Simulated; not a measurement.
# K2GeS2: what a guessed cell relaxes into

The task: take a trial cell of K2GeS2 to zero force and stress.

Computed with an electronic-structure code (DFT PBE, scalar-relativistic, plane waves, PAW, unless a step's input says otherwise).

## (1) Starting point

The structure is cubic, space group Fd-3m (No. 227). Conventional cell: a = 9.055 Å, b = 9.055 Å, c = 9.055 Å, α = 90.00°, β = 90.00°, γ = 90.00°. K (site symmetry -3m) has 6 K at 3.20 Å and 6 S at 3.20 Å as nearest neighbours. Around Ge (site symmetry -43m) lie 4 S at 1.96 Å. S (site symmetry -3m) has 2 Ge at 1.96 Å as nearest neighbours.

As a file:

```cif
data_structure
_symmetry_space_group_name_H-M 'Fd-3m:1'
_symmetry_Int_Tables_number 227
_cell_length_a 9.0546
_cell_length_b 9.0546
_cell_length_c 9.0546
_cell_angle_alpha 90.000
_cell_angle_beta 90.000
_cell_angle_gamma 90.000
_cell_volume 742.35
loop_
_atom_site_label
_atom_site_type_symbol
_atom_site_symmetry_multiplicity
_atom_site_Wyckoff_symbol
_atom_site_fract_x
_atom_site_fract_y
_atom_site_fract_z
_atom_site_occupancy
K1 K 16 c 0.12500 0.12500 0.12500 1
Ge1 Ge 8 b 0.25000 0.75000 0.25000 1
S1 S 16 d 0.12500 0.62500 0.12500 1
```

A structure generator made this guess: 4-connected net, bridging atoms on its edges, guests in its cages (Fd-3m, No. 227). Lengths come from tabulated atomic sizes and are only a guess.

## (2) Probe: one point on a coarse mesh

Contents of input.yaml:

```yaml
crystal:
  lattice:
    - [0.0, 4.52730979, 4.52730979]
    - [4.52730979, 0.0, 4.52730979]
    - [4.52730979, 4.52730979, 0.0]
  atoms:
    - { symbol: K, position: [0.625, 0.625, 0.625] }
    - { symbol: K, position: [0.625, 0.625, 0.125] }
    - { symbol: K, position: [0.625, 0.125, 0.625] }
    - { symbol: K, position: [0.125, 0.625, 0.625] }
    - { symbol: Ge, position: [0.25, 0.25, 0.25] }
    - { symbol: Ge, position: [0.0, 0.0, 0.0] }
    - { symbol: S, position: [0.125, 0.125, 0.125] }
    - { symbol: S, position: [0.125, 0.125, 0.625] }
    - { symbol: S, position: [0.125, 0.625, 0.125] }
    - { symbol: S, position: [0.625, 0.125, 0.125] }
basis:
  ecutwfc: 420
kpoints:
  mp_grid: { grid: [4, 4, 4] }
hamiltonian:
  xc: pbe
scf:
  occupations: { method: gaussian, width: 0.1 }
  lower_state_search: "off"
output:
  forces: true
  stress: true
  eigenvalues: true
```

Command:

```console
$ dft run input.yaml --threads 1 --pin off --max-ram 2560MiB --backend cpu --events-out ev --progress --plain --runs-dir out
```

The log of the run (excerpt; [...] marks lines left out):

```text
Warning: RAYON_NUM_THREADS=1 ignored (pool sized by the plan → 1); use --threads N
[...]
Pseudopotentials: kind: paw
Pseudopotential: K, paw, valence charge 9, recommended cutoff 420 eV (normal), K.paw
Pseudopotential: Ge, paw, valence charge 14, recommended cutoff 420 eV (normal), Ge.paw
Pseudopotential: S, paw, valence charge 6, recommended cutoff 420 eV (normal), S.paw
Functional definition: PBE
[...]
Crystal: 10 atoms, lattice volume = 185.588 Å³
Basis set: ecut = 420 eV, 3695 PW (Γ), exchange–correlation on 90×90×90 points (8 copies of the dense FFT grid, shifted against one another)
Bands: 54, of which v1, the nominal top of the filled ones, is band 44 counted from 1 (43 counted from 0)
Symmetry: 48 space group operations
[...]
Entropy (-TS):   -0.026618 eV (-2.662 meV/atom)
Fermi energy:    11.788709 eV
[...]
--- Forces (eV/Å), atoms counted from 1 ---
  atom   1  K      0.00000000    -0.00000000     0.00000000
  atom   2  K     -0.00000000     0.00000000     0.00000000
  atom   3  K      0.00000000     0.00000000     0.00000000
  atom   4  K      0.00000000     0.00000000     0.00000000
  atom   5  Ge     0.00000000    -0.00000000     0.00000000
  atom   6  Ge     0.00000000     0.00000000     0.00000000
  atom   7  S      0.00000000     0.00000000     0.00000000
  atom   8  S      0.00000000    -0.00000000     0.00000000
[...]
--- Stress (GPa, compression-positive) ---
       46.482523       0.000000       0.000000
       -0.000000      46.482523      -0.000000
        0.000000       0.000000      46.482523
  P = ⅓ Tr σ = 46.4825 GPa (464.825 kbar)
--- Band table (eV; the first three rows and the last of 8) ---
[...]
```

Wall time 6.5 s (1 thread of Intel Xeon Platinum 8259CL at 2.50GHz (Skylake/Cascade Lake), shared host); peak memory 0.52 GiB.

Read-out: pressure 46.5 GPa, largest force 0.00 eV/Å, gap on this mesh none (metal). A guess like this is first relaxed loosely on the coarse mesh.

[end of part 1 of 3]
